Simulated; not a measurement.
# CH6AlFSn, SMILES [CH3][SnH2][AlH][F]: a rigid scan of one bond length

Program: an electronic-structure code, Python API.

The cells in order, each with its output:

**Cell 1**
```python
import warnings

import dft
import matplotlib.pyplot as plt
import numpy as np
```

**Cell 2**
```python
BASIS_SET = "def2-SVP"
XC = "pbe0"
```

**Cell 3**
```python
GEOMETRY = """
C     0.57280    1.64750   -0.05800
Sn   -0.90990    0.09780    0.04030
Al    0.34470   -2.20490    0.01250
F    -0.47080   -3.74020    0.10610
H     1.11400    1.58790   -1.02330
H    -0.00580    2.68270   -0.06550
H     1.23350    1.63840    0.80690
H    -1.79290    0.26670    1.51310
H    -1.97700    0.20180   -1.29590
H     1.97440   -2.22900   -0.03310
"""
```

**Cell 4**
```python
warnings.simplefilter("ignore", dft.DeckWarning)
```

**Cell 5**
```python
system = dft.Crystal.molecule()
for line in GEOMETRY.strip().splitlines():
    symbol, *xyz = line.split()
    system = system.atom(symbol, [float(v) for v in xyz])
```

**Cell 6**
```python
symbols = [site.symbol for site in system.cartesian_sites]
start = np.array([site.position_ang for site in system.cartesian_sites])
axis = (start[2] - start[1]) / np.linalg.norm(start[2] - start[1])
moving = [2, 3, 9]
lengths, energies = [2.308, 2.413, 2.518, 2.622, 2.727, 2.832, 2.937, 3.094], []
for length in lengths:
    xyz = start.copy()
    xyz[moving] += (length - np.linalg.norm(start[2] - start[1])) * axis
    point = dft.Crystal.molecule()
    for symbol, place in zip(symbols, xyz):
        point = point.atom(symbol, place.tolist())
    setup = point.calculation().basis(gaussian=BASIS_SET).functional(XC)
    r = setup.run(threads=1, backend="cpu").report
    energies.append(r["free_energy_ev"])
    print(f"r = {length:6.3f} A  E = {energies[-1]:.5f} eV  <S^2> = {abs(r['mean_field']['state']['spin_squared']):.3f}")

# quartic fit about the minimum
fit = np.polynomial.Polynomial.fit(lengths, np.array(energies) - min(energies), 4).convert()
roots = [r.real for r in fit.deriv().roots() if abs(r.imag) < 1e-9 and fit.deriv(2)(r.real) > 0]
r_e = min(roots, key=lambda r: abs(r - lengths[int(np.argmin(energies))]))
print(f"minimum of the fit at {r_e:.4f} A, force constant {fit.deriv(2)(r_e):.2f} eV/A^2")
plt.figure(figsize=(4.5, 3))
plt.plot(lengths, np.array(energies) - min(energies), "o-")
plt.xlabel("bond length (A)")
plt.ylabel("E - E(min) (eV)")
plt.tight_layout()
plt.savefig("scan.png", dpi=100)
```
Output:
```text
r =  2.308 A  E = -16268.59775 eV  <S^2> = 0.000
r =  2.413 A  E = -16268.95772 eV  <S^2> = 0.000
r =  2.518 A  E = -16269.15371 eV  <S^2> = 0.000
r =  2.622 A  E = -16269.22949 eV  <S^2> = 0.000
r =  2.727 A  E = -16269.21903 eV  <S^2> = 0.000
r =  2.832 A  E = -16269.14550 eV  <S^2> = 0.000
r =  2.937 A  E = -16269.02721 eV  <S^2> = 0.000
r =  3.094 A  E = -16268.79598 eV  <S^2> = 0.000
minimum of the fit at 2.6572 A, force constant 7.10 eV/A^2
```

Total energies depend on the basis set; only differences at equal settings carry meaning. The rest of the molecule is held rigid at a force-field or estimated start geometry, and the basis set is modest; single-reference methods fail as a bond breaks. def2 sets replace the cores of elements past krypton by effective core potentials. The orbitals are restricted, so S² is zero by construction. Finished in 32 s on 1 thread of Arm Neoverse V1, on a shared host, peak memory 0.32 GiB.
